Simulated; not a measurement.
Consider an atomisation energy of FH4SiSn, SMILES [F][SnH][SiH3] (unnamed code's Python interface).

`tae_fh4sisn.py`
```python
"""Atomisation energy of FH4SiSn at the given geometry."""

from collections import Counter

import dft as az
from ase import Atoms


def single_point(molecule, charge=0, unpaired=0):
    calc = molecule.calculation().basis(gaussian="def2-SVP").functional("HF")
    if charge:
        calc = calc.charge(charge)
    if unpaired:
        calc = calc.spin("collinear", total=unpaired)
    report = calc.run(threads=1, pin="off").report
    if report["published_state_doubts"]:
        print("  doubts:", report["published_state_doubts"])
    return report["free_energy_ev"]

atoms = Atoms(["F", "Sn", "Si", "H", "H", "H", "H"], positions=[
    [-1.7155, -1.649, 1.3257],
    [-0.3096, -1.4709, 0.0362],
    [0.5635, 0.8804, 0.0323],
    [-0.8207, -1.847, -1.5685],
    [1.7011, 0.9763, -0.9387],
    [1.0897, 1.2243, 1.3902],
    [-0.4473, 1.8178, -0.3229],
])
mol = az.Crystal.molecule_from_ase(atoms)

# Hund ground states
unpaired = {"F": 1, "Sn": 2, "Si": 2, "H": 1}
counts = Counter(site.symbol for site in mol.cartesian_sites)
atom_energy = {s: single_point(az.Crystal.molecule().atom(s, (0, 0, 0)), 0, unpaired[s]) for s in counts}
whole = single_point(mol, 0, 1)
for s, e in atom_energy.items():
    print(f"{s:2s} x{counts[s]}  {e:14.5f} eV")
print(f"FH4SiSn: {whole:.5f} eV")
split = sum(counts[s] * e for s, e in atom_energy.items()) - whole
print(f"atomisation energy (no zero-point term): {96.485332 * split:.1f} kJ/mol, {split / sum(counts.values()):.3f} eV an atom")
```

What does it cost to take this molecule apart into atoms?

1287.2 kJ/mol from the electronic energies, without the zero-point term.

The run itself:

Running `python tae_fh4sisn.py` prints:
```text
F  x1     -2701.65667 eV
Sn x1     -5805.17192 eV
Si x1     -7857.37291 eV
H  x4       -13.58606 eV
FH4SiSn: -16431.88678 eV
atomisation energy (no zero-point term): 1287.2 kJ/mol, 1.906 eV an atom
```

Total energies depend on the basis set; only differences at equal settings carry meaning. The geometry is a force-field or estimated start, not a minimum of this method, and the basis set is short of its limit. All parts are taken at fixed geometry, without zero-point energy. def2 sets replace the cores of elements past krypton by effective core potentials. The run takes the species as open-shell (spin multiplicity 2), which needn't be its ground state. Hartree-Fock leaves correlation out, so bond, atomisation and ionisation energies come out well too low. The spin-orbit lowering of heavy atoms is left out. Timing: 1.9 s on 1 thread of Arm Neoverse V2, on a shared host, peak memory 0.24 GiB.
